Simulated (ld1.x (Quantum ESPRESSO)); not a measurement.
# Nickel: generating and testing a TM potential

Task: generate the file, and judge it by its errors in other configurations, its logarithmic derivatives, its ghosts and its cutoff.

Program: ld1.x (Quantum ESPRESSO) 7.5. Reference atom: LDA (PW92), scalar-relativistic, spherical and spin-unpolarised. All values are calculated.

### Step 1. Settings

The settings as typed:

| Property | Result |
| --- | --- |
| element | nickel (Ni, Z = 28) |
| type | norm-conserving Troullier–Martins (Kleinman–Bylander form) |
| frozen core | [Ar] |
| valence charge | 10 |
| reference configuration | 3d8 4s2 4p0 |
| partial waves | 4s (bound): rc 1.75 bohr; 3d (bound): rc 0.95 bohr; 4p (bound, empty): rc 2.40 bohr |
| local potential | the p channel |
| core correction | not asked for |

The nodes and maxima of the atom's own shells, from an earlier all-electron run, set the scale for the radii.

All-electron outer shells of the reference configuration (LDA (PW92), scalar-relativistic, ld1.x):

```csv
shell,level (eV),outermost node (bohr),outermost maximum (bohr)
3s,-110.50,0.30,0.64
3p,-71.26,0.27,0.65
3d,-9.14,–,0.63
4s,-5.86,0.92,2.21
4p,-1.34,1.00,3.14
```

### Step 2. Generating the potential

Contents of Ni.in:

```
 &input
   title='Ni', zed=28., rel=1, dft='PW', iswitch=3,
   config='[Ar] 3d8 4s2 4p0',
   nld=3, rlderiv=2.60, eminld=-3.0, emaxld=5.0, deld=0.02
 /
 &inputp
   pseudotype=2, tm=.true., lloc=1,
   nlcc=.false.,
   file_pseudopw='Ni.UPF', file_wfcaegen='ae.wfc', file_wfcncgen='nc.wfc', file_beta='beta', file_chi='chi'
 /
3
4S  1  0   2.00   0.00  1.75  1.75  0.0
3D  3  2   8.00   0.00  0.95  0.95  0.0
4P  2  1   0.00   0.00  2.40  2.40  0.0
 &test
   configts(1)='3d8 4s2 4p0'
 /
```

On the command line:

```bash
ld1.x < Ni.in > Ni.out
```

What the program wrote to Ni.out (without the banner and most projector matrices):

```text
     Program LD1 v.7.5
     --------------------------- All-electron run ----------------------------

     Ni
     scalar relativistic calculation

     atomic number is 28.00
     dft =PW   lsd =0 sic =0 latt =0  beta=0.20 tr2=1.0E-14
     Exchange-correlation= PW
                           (   1   4   0   0   0   0   0)
     mesh =1195 r(mesh) =  98.77016 a.u. xmin = -7.00 dx = 0.01250
     1 Ry =  13.60569312 eV, c = 137.03599908

     n l     nl                  e(Ry)          e(Ha)          e(eV)
     1 0     1S 1( 2.00)      -602.3299      -301.1649     -8195.1153
     2 0     2S 1( 2.00)       -72.0161       -36.0081      -979.8293
     2 1     2P 1( 6.00)       -62.0442       -31.0221      -844.1544
     3 0     3S 1( 2.00)        -8.1217        -4.0608      -110.5009
     3 1     3P 1( 6.00)        -5.2375        -2.6187       -71.2598
     3 2     3D 1( 8.00)        -0.6718        -0.3359        -9.1403
     4 0     4S 1( 2.00)        -0.4307        -0.2153        -5.8596
     4 1     4P 1( 0.00)        -0.0983        -0.0492        -1.3374

     final scf error:  6.5E-15 reached in  34 iterations

     Etot =   -3036.119779 Ry,   -1518.059890 Ha,  -41308.514003 eV

     Ekin =    3076.951429 Ry,    1538.475714 Ha,   41864.056897 eV
     Encl =   -7292.255387 Ry,   -3646.127694 Ha,  -99216.188971 eV
     Eh   =    1300.594402 Ry,     650.297201 Ha,   17695.488315 eV
     Exc  =    -121.410223 Ry,     -60.705112 Ha,   -1651.870243 eV

     normalization and overlap integrals

     s(1S/1S) =  1.000000  <r> =   0.0542  <r2> =    0.0039  r(max) =   0.0353
     s(2S/2S) =  1.000000  <r> =   0.2454  <r2> =    0.0711  r(max) =   0.2055
     s(2P/2P) =  1.000000  <r> =   0.2155  <r2> =    0.0570  r(max) =   0.1641
     s(3S/3S) =  1.000000  <r> =   0.7415  <r2> =    0.6357  r(max) =   0.6410
     s(3P/3P) =  1.000000  <r> =   0.7794  <r2> =    0.7184  r(max) =   0.6491
     s(3D/3D) =  1.000000  <r> =   1.0110  <r2> =    1.3883  r(max) =   0.6252
     s(4S/4S) =  1.000000  <r> =   2.7829  <r2> =    9.0566  r(max) =   2.2096
     s(4P/4P) =  1.000000  <r> =   4.2187  <r2> =   21.6092  r(max) =   3.1355

     ------------------------ End of All-electron run ------------------------

     --------------------- Generating NC pseudopotential ---------------------

      Generating local pot.: lloc=1, matching radius rcloc =   2.4000

      Wfc   4S  rcut= 1.764  Using Troullier-Martins method

      Wfc   3D  rcut= 0.944  Using Troullier-Martins method

     ------------------- End of pseudopotential generation -------------------

     [... the all-electron block is printed once more ...]


     Computing logarithmic derivative in   2.61579
     Computing logarithmic derivative in   2.61579
     Computing the partial wave expansion
     R is outside the sphere for l=    0 j= 0.00
       no projector for channel:   1
     R is outside the sphere for l=    2 j= 0.00

     ---------------------- Testing the pseudopotential ----------------------

     Ni
     scalar relativistic calculation

     atomic number is 28.00   valence charge is 10.00
     dft =PW   lsd =0 sic =0 latt =0  beta=0.20 tr2=1.0E-14
     mesh =1195 r(mesh) =  98.77016 xmin = -7.00 dx = 0.01250

     n l     nl             e AE (Ry)        e PS (Ry)    De AE-PS (Ry)
     3 2     3D   1( 8.00)       -0.67180       -0.67179       -0.00001
     1 0     4S   1( 2.00)       -0.43067       -0.43067        0.00000
     2 1     4P   1( 0.00)       -0.09830       -0.09830       -0.00000

     eps = 8.0E-16  iter =  9

     Etot =   -3036.119779 Ry,   -1518.059890 Ha,  -41308.514003 eV
     Etotps =   -76.230973 Ry,     -38.115487 Ha,   -1037.175227 eV

     Ekin =     130.840615 Ry,      65.420307 Ha,    1780.177251 eV
     Encl =    -135.536457 Ry,     -67.768228 Ha,   -1844.067439 eV
     Ehrt =      73.863296 Ry,      36.931648 Ha,    1004.961342 eV
     Ecxc =     -12.358429 Ry,      -6.179215 Ha,    -168.144996 eV
     Epseu=    -133.039998 Ry,     -66.519999 Ha,   -1810.101385 eV

     ---------------------- End of pseudopotential test ----------------------
```

Run time: 1.4 s. Hardware: 1 thread of Neoverse-V2, shared host. This counts the later configuration tests of the new file too.

Partial waves on a coarse radial grid (AE all-electron, PS pseudo):

```
r (bohr)    4s AE   4s PS
   0.120   0.1311  0.0194
   0.240   0.0969  0.0395
   0.360  -0.1232  0.0612
   0.480  -0.2591  0.0852
   0.600  -0.2719  0.1124
   0.720  -0.1996  0.1441
   0.840  -0.0848  0.1812
   0.960   0.0432  0.2250
   1.080   0.1675  0.2761
   1.200   0.2793  0.3341
   1.320   0.3752  0.3969
   1.440   0.4543  0.4602
   1.560   0.5174  0.5182
   1.680   0.5659  0.5659
   1.800   0.6014  0.6014
   1.920   0.6257  0.6257
   2.040   0.6405  0.6405
   2.160   0.6472  0.6472
   2.280   0.6473  0.6473
   2.400   0.6418  0.6418
   2.520   0.6319  0.6319
   2.640   0.6183  0.6183
   2.760   0.6019  0.6019
   2.880   0.5834  0.5834
   3.000   0.5631  0.5631
   3.120   0.5418  0.5418
```

### Step 3. Testing the new file in other configurations

Contents of Ni.test.in:

```
 &input
   title='Ni', zed=28., rel=1, dft='PW', iswitch=2,
   config='[Ar] 3d8 4s2 4p0'
 /
 &test
   file_pseudo='Ni.UPF', nconf=10,
   configts(1)='3d8 4s2 4p0',
   configts(2)='3d8 4s1 4p0',
   configts(3)='3d8 4s0 4p0',
   configts(4)='3d7 4s0 4p0',
   configts(5)='3d7 4s2 4p1',
   configts(6)='3d8 4s1.5 4p0',
   configts(7)='3d8 4s0 4p2',
   configts(8)='3d8 4s0 4p1',
   configts(9)='3d8 4s2 4p0', lsdts(9)=1,
   configts(10)='3d8 4s1 4p0', lsdts(10)=1
 /
```

On the command line:

```bash
ld1.x < Ni.test.in > Ni.test.out
```

Ni.test.out, the pseudopotential blocks, each with the warnings that came before it:

```text
     ---------------------- Testing the pseudopotential ----------------------

     Ni
     scalar relativistic calculation

     atomic number is 28.00   valence charge is 10.00
     dft =PW   lsd =0 sic =0 latt =0  beta=0.20 tr2=1.0E-14
     mesh =1195 r(mesh) =  98.77016 xmin = -7.00 dx = 0.01250

     n l     nl             e AE (Ry)        e PS (Ry)    De AE-PS (Ry)
     3 2     3D   1( 8.00)       -0.67180       -0.67179       -0.00001
     1 0     4S   1( 2.00)       -0.43067       -0.43067        0.00000
     2 1     4P   1( 0.00)       -0.09830       -0.09830       -0.00000

     eps = 9.9E-15  iter = 16

     Etot =   -3036.119779 Ry,   -1518.059890 Ha,  -41308.514003 eV
     Etotps =   -76.230974 Ry,     -38.115487 Ha,   -1037.175233 eV

     Ekin =     130.840614 Ry,      65.420307 Ha,    1780.177239 eV
     Encl =    -135.536457 Ry,     -67.768228 Ha,   -1844.067434 eV
     Ehrt =      73.863296 Ry,      36.931648 Ha,    1004.961336 eV
     Ecxc =     -12.358429 Ry,      -6.179215 Ha,    -168.144995 eV
     Epseu=    -133.039997 Ry,     -66.519999 Ha,   -1810.101378 eV

     ---------------------- End of pseudopotential test ----------------------

     BEWARE! Errors in PS-KS equations
     ---------------------- Testing the pseudopotential ----------------------

     Ni
     [...]
     n l     nl             e AE (Ry)        e PS (Ry)    De AE-PS (Ry)
     3 2     3D   1( 8.00)       -1.34235       -1.34180       -0.00055
     1 0     4S   1( 1.00)       -0.99266       -0.99391        0.00125
     2 1     4P   1( 0.00)       -0.57281       -0.57438        0.00157

     eps = 2.7E-15  iter = 12

     Etot =   -3035.414623 Ry,   -1517.707312 Ha,  -41298.919866 eV
     Etotps =   -75.524988 Ry,     -37.762494 Ha,   -1027.569807 eV
     dEtot_ae =       0.705156 Ry
     dEtot_ps =       0.705986 Ry,   Delta E=      -0.000830 Ry

     [...]
     ---------------------- End of pseudopotential test ----------------------

     ---------------------- Testing the pseudopotential ----------------------

     Ni
     [...]
     n l     nl             e AE (Ry)        e PS (Ry)    De AE-PS (Ry)
     3 2     3D   1( 8.00)       -2.11016       -2.09936       -0.01081  !
     1 0     4S   1( 0.00)       -1.60490       -1.60128       -0.00362
     2 1     4P   1( 0.00)       -1.10631       -1.10834        0.00203

     eps = 7.4E-16  iter =  7

     Etot =   -3034.117141 Ry,   -1517.058571 Ha,  -41281.266723 eV
     Etotps =   -74.227519 Ry,     -37.113760 Ha,   -1009.916848 eV
     dEtot_ae =       2.002638 Ry
     dEtot_ps =       2.003454 Ry,   Delta E=      -0.000816 Ry

     [...]
     ---------------------- End of pseudopotential test ----------------------

     ---------------------- Testing the pseudopotential ----------------------

     Ni
     [...]
     n l     nl             e AE (Ry)        e PS (Ry)    De AE-PS (Ry)
     3 2     3D   1( 7.00)       -3.48316       -3.55537        0.07221  !
     1 0     4S   1( 0.00)       -2.46586       -2.42920       -0.03665  !
     2 1     4P   1( 0.00)       -1.86613       -1.86316       -0.00297

     eps = 1.7E-16  iter =  8

     Etot =   -3031.338647 Ry,   -1515.669324 Ha,  -41243.463385 eV
     Etotps =   -71.421551 Ry,     -35.710776 Ha,    -971.739709 eV
     dEtot_ae =       4.781132 Ry
     dEtot_ps =       4.809422 Ry,   Delta E=      -0.028290 Ry

     [...]
     ---------------------- End of pseudopotential test ----------------------

     BEWARE! Errors in PS-KS equations
     Warning: n=3, l=2 expected 0 nodes, found 1
     ---------------------- Testing the pseudopotential ----------------------

     Ni
     [...]
     n l     nl             e AE (Ry)        e PS (Ry)    De AE-PS (Ry)
     3 2     3D   1( 7.00)       -1.20938       -1.31028        0.10090  !
     1 0     4S   1( 2.00)       -0.60751       -0.60817        0.00066
     2 1     4P   1( 1.00)       -0.20226       -0.20303        0.00077

     eps = 3.9E-15  iter = 20

     Etot =   -3035.335900 Ry,   -1517.667950 Ha,  -41297.848776 eV
     Etotps =   -75.401917 Ry,     -37.700959 Ha,   -1025.895349 eV
     dEtot_ae =       0.783880 Ry
     dEtot_ps =       0.829056 Ry,   Delta E=      -0.045176 Ry

     [...]
     ---------------------- End of pseudopotential test ----------------------

     BEWARE! Errors in PS-KS equations
     ---------------------- Testing the pseudopotential ----------------------

     Ni
     [...]
     n l     nl             e AE (Ry)        e PS (Ry)    De AE-PS (Ry)
     3 2     3D   1( 8.00)       -0.99270       -0.99293        0.00023
     1 0     4S   1( 1.50)       -0.70201       -0.70284        0.00083
     2 1     4P   1( 0.00)       -0.32295       -0.32358        0.00063

     eps = 3.6E-15  iter = 13

     Etot =   -3035.837561 Ry,   -1517.918780 Ha,  -41304.674223 eV
     Etotps =   -75.948519 Ry,     -37.974260 Ha,   -1033.332246 eV
     dEtot_ae =       0.282219 Ry
     dEtot_ps =       0.282454 Ry,   Delta E=      -0.000236 Ry

     [...]
     ---------------------- End of pseudopotential test ----------------------

     ---------------------- Testing the pseudopotential ----------------------

     Ni
     [...]
     n l     nl             e AE (Ry)        e PS (Ry)    De AE-PS (Ry)
     3 2     3D   1( 8.00)       -0.93121       -0.92980       -0.00140
     1 0     4S   1( 0.00)       -0.59409       -0.59335       -0.00073
     2 1     4P   1( 2.00)       -0.21610       -0.21601       -0.00009

     eps = 3.7E-15  iter = 18

     Etot =   -3035.408608 Ry,   -1517.704304 Ha,  -41298.838027 eV
     Etotps =   -75.519862 Ry,     -37.759931 Ha,   -1027.500064 eV
     dEtot_ae =       0.711171 Ry
     dEtot_ps =       0.711112 Ry,   Delta E=       0.000059 Ry

     [...]
     ---------------------- End of pseudopotential test ----------------------

     BEWARE! Errors in PS-KS equations
     ---------------------- Testing the pseudopotential ----------------------

     Ni
     [...]
     n l     nl             e AE (Ry)        e PS (Ry)    De AE-PS (Ry)
     3 2     3D   1( 8.00)       -1.45821       -1.45338       -0.00483
     1 0     4S   1( 0.00)       -1.06593       -1.06445       -0.00148
     2 1     4P   1( 1.00)       -0.63618       -0.63633        0.00015

     eps = 2.5E-15  iter =  9

     Etot =   -3034.990354 Ry,   -1517.495177 Ha,  -41293.147392 eV
     Etotps =   -75.101588 Ry,     -37.550794 Ha,   -1021.809154 eV
     dEtot_ae =       1.129425 Ry
     dEtot_ps =       1.129386 Ry,   Delta E=       0.000039 Ry

     [...]
     ---------------------- End of pseudopotential test ----------------------

     ---------------------- Testing the pseudopotential ----------------------

     Ni
     [...]
     n l     nl             e AE (Ry)        e PS (Ry)    De AE-PS (Ry)
     3 2     3D   1( 5.00)       -0.73429       -0.78786        0.05357  !
     1 0     4S   1( 1.00)       -0.44270       -0.44386        0.00116
     2 1     4P   1( 0.00)       -0.10247       -0.10228       -0.00019
     3 2     3D   2( 3.00)       -0.59575       -0.52941       -0.06634  !
     1 0     4S   2( 1.00)       -0.41766       -0.41751       -0.00016
     2 1     4P   2( 0.00)       -0.09433       -0.09551        0.00118

     eps = 9.2E-15  iter = 14

     Etot =   -3036.189067 Ry,   -1518.094534 Ha,  -41309.456715 eV
     Etotps =   -76.359692 Ry,     -38.179846 Ha,   -1038.926530 eV
     dEtot_ae =      -0.069288 Ry
     dEtot_ps =      -0.128718 Ry,   Delta E=       0.059430 Ry

     [...]
     ---------------------- End of pseudopotential test ----------------------

     BEWARE! Errors in PS-KS equations
     ---------------------- Testing the pseudopotential ----------------------

     Ni
     [...]
     n l     nl             e AE (Ry)        e PS (Ry)    De AE-PS (Ry)
     3 2     3D   1( 5.00)       -1.40565       -1.45609        0.05044  !
     1 0     4S   1( 1.00)       -1.03446       -1.03749        0.00303
     2 1     4P   1( 0.00)       -0.60439       -0.60638        0.00199
     3 2     3D   2( 3.00)       -1.24904       -1.17969       -0.06935  !
     1 0     4S   2( 0.00)       -0.92564       -0.92499       -0.00065
     2 1     4P   2( 0.00)       -0.52029       -0.52214        0.00185

     eps = 1.9E-15  iter = 14

     Etot =   -3035.519500 Ry,   -1517.759750 Ha,  -41300.346790 eV
     Etotps =   -75.690088 Ry,     -37.845044 Ha,   -1029.816107 eV
     dEtot_ae =       0.600279 Ry
     dEtot_ps =       0.540886 Ry,   Delta E=       0.059393 Ry

     [...]
     ---------------------- End of pseudopotential test ----------------------
```


Energies count from the reference configuration 3d8 4s2 4p0; the error is all-electron less pseudo. Spin-polarised rows fill open shells by Hund's rule and count from the unpolarised reference.

```csv
valence configuration,charge,ΔE all-electron (eV),error AE − PS (meV)
3d8 4s0 4p0,+2,27.247,-11
3d7 4s0 4p0,+3,65.051,-385
3d8 4s0 4p2,0,9.676,+0.8
3d8 4s2 4p0 (spin-polarised),0,-0.943,+809
```

### Step 4. Logarithmic derivatives

Taken from the files of the generation run. The phase is arctan(r·u′/u) with u = r·R, unwrapped, with energies in Ry. A pole is an energy at which the radial function vanishes at the test radius. The pseudo phase is shifted by a multiple of π to meet the all-electron one at the reference energy. Levels narrower than the energy grid can be missing from the poles. The last column is the largest difference on the grid between −1 and +1 Ry.

| channel | radius (bohr) | reference (Ry) | poles AE | poles PS | window around the reference with phases within 0.05 rad (Ry) | largest difference near zero (rad) |
| --- | --- | --- | --- | --- | --- | --- |
| s | 2.62 | -0.43 | 1.13 | 1.39 | below 1.9 | 0.026 |
| p | 2.62 | -0.10 | 2.15 | 2.04 | below 3.4 | 0.008 |
| d | 2.62 | -0.67 | -0.58, 3.97 | -0.58 | below 0.4 | 0.131 |

Phases (rad) along the scan:

```
E (Ry)    d AE    d PS    s AE    s PS
 -3.00   1.357   1.359   1.307   1.324
 -2.52   1.338   1.341   1.269   1.286
 -2.04   1.312   1.316   1.211   1.228
 -1.56   1.272   1.277   1.107   1.125
 -1.08   1.172   1.182   0.862   0.880
 -0.60  -1.535  -1.531   0.030   0.035
 -0.12  -1.871  -1.849  -1.050  -1.042
  0.36  -2.007  -1.958  -1.385  -1.367
  0.84  -2.235  -2.104  -1.520  -1.493
  1.32  -2.826  -2.392  -1.598  -1.563
  1.80  -3.848  -3.062  -1.658  -1.611
  2.28  -4.330  -3.888  -1.715  -1.649
  2.76  -4.520  -4.283  -1.780  -1.683
  3.24  -4.619  -4.459  -1.872  -1.718
  3.72  -4.685  -4.556  -2.035  -1.756
  4.20  -4.735  -4.618  -2.428  -1.802
  4.68  -4.781  -4.662  -3.411  -1.864
```

### Step 5. Plane-wave convergence, by spherical Bessel functions

A separate test, outside the generator: the pseudo-atom's Hamiltonian at the reference potential is diagonalised in spherical Bessel functions j_l(qr) that vanish at 20 bohr, with q² up to the cutoff.

All-electron valence levels (Ry): 4s -0.4307, 3d -0.6718, 4p -0.0983. The lowest levels of each channel (Ry) by cutoff; the last column sums, over occupied levels, occupation times the distance from the level at 400 Ry. A positive value at high cutoff is not a bound level.

```
cutoff (Ry)     s #1     s #2     d #1     p #1    f #1  Σ f·Δε (mRy)
          8  -3.0416  -0.4219   0.0651  -0.0973  0.1143        5912.1
         18  -3.7287  -0.4275   0.0651  -0.0983  0.1143        5900.7
         35  -4.5722  -0.4303   0.0650  -0.0983  0.1143        5894.6
         55  -4.7511  -0.4306   0.0648  -0.0983  0.1143        5892.2
         90  -4.7804  -0.4307   0.0588  -0.0983  0.1143        5844.6
        140  -4.7845  -0.4307  -0.5312  -0.0983  0.1143        1124.1
        230  -4.7852  -0.4307  -0.6711  -0.0983  0.1143           5.4
        400  -4.7853  -0.4307  -0.6717  -0.0983  0.1143           0.0
```

The sum stays within 10 mRy from 230 Ry and within 1 mRy only somewhere over 300 Ry. The sum leaves out empty levels, which can need more. Ghost test: ghost state, bound below the all-electron valence or empty levels of the same l: s at -65.1 eV.

### Step 6. Results

| quantity | value |
| --- | --- |
| cutoffs for 10 and 1 mRy, occupied levels | 230 Ry and over 300 Ry |
| bound ghosts | s at -65.11 eV |
| largest test error (AE − PS), unpolarised tests | -385 meV, for 3d7 4s0 4p0 (5 tests unsolved) |
| largest phase difference near zero energy, channels read | 0.131 rad |

It has a bound ghost (s), a state that the atom doesn't have, and that rules the file out. Of the tests 5 gave no usable energy difference, which is a warning in itself. It counts as very hard, with 230 Ry needed at the looser tolerance. The tighter tolerance needs over 300 Ry, and converged work needs a cutoff nearer that. The slowest occupied level is 3d: taken alone it needs 230 Ry to come within 1 mRy, against 25 Ry for 4s. Near zero energy the largest phase difference among the channels read is 0.13 rad, in the d channel. All of this concerns the isolated atom, not yet a solid.
